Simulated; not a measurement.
**MgBr2: a single-point run**

Wanted: a converged single-point run for MgBr2, and a check of what comes out. The structure is shown as the input types it.

The COD entry's cell or inner coordinates are ideal or old and differ from later refinements, so a difference from it is no clean test against experiment.

Method: density functional or hybrid calculation with the settings of its input, plane waves (as first typed).

**1. The starting structure**

The structure is trigonal, space group P-3m1 (No. 164). Conventional cell: a = 3.827 Å, b = 3.827 Å, c = 6.270 Å, α = 90.00°, β = 90.00°, γ = 120.00°. Mg (site symmetry -3m) is surrounded by 6 Br at 2.67 Å. Br (site symmetry 3m) has 3 Mg at 2.67 Å as nearest neighbours.

The cell carries a charge of +100 e.

As a file:

```xyz
3
Lattice="3.8272 0.0000 0.0000 -1.9136 3.3145 0.0000 0.0000 0.0000 6.2705" Properties=species:S:1:pos:R:3 pbc="T T T"
Mg    0.0000    0.0000    0.0000
Br    0.0000    2.2097    1.4999
Br    1.9136    1.1048    4.7706
```

**2. The run**

The input, input.yaml:

```yaml
crystal:
  lattice:
    - [3.8272282028, 0.0, 0.0]
    - [-1.9136141014, 3.3144768497, 0.0]
    - [0.0, 0.0, 6.2704687886]
  atoms:
    - { symbol: Mg, position: [0.0, 0.0, 0.0] }
    - { symbol: Br, position: [0.3333333333, 0.6666666667, 0.2391986164] }
    - { symbol: Br, position: [0.6666666667, 0.3333333333, 0.7608013836] }
kpoints:
  mp_grid: { grid: [6, 6, 2] }
hamiltonian:
  xc: hse06
scf:
  occupations: { method: fixed }
  n_extra_bands: 4
  max_iter: 50
output:
  forces: true
  stress: true
  eigenvalues: true
total_charge: 100
```

The run is started by

```sh
dft run input.yaml --threads 4 --pin off --max-ram 3686MiB --backend cpu --events-out ev --progress --plain --runs-dir out
```

What happens when this is run?

The run ended at the input check. Its message: «inconsistent input (total_charge): 100 leaves -76.000 electrons of the 24 valence electrons — a charged cell must keep at least one electron»

In the input, total_charge is 100. The combination asked for isn't defined or isn't served.

What to do: delete total_charge (the default then holds).

The run behind this (3 atoms in its input) lasted 0.59 s of wall time on 4 threads (processor not recorded). The program was a development build.
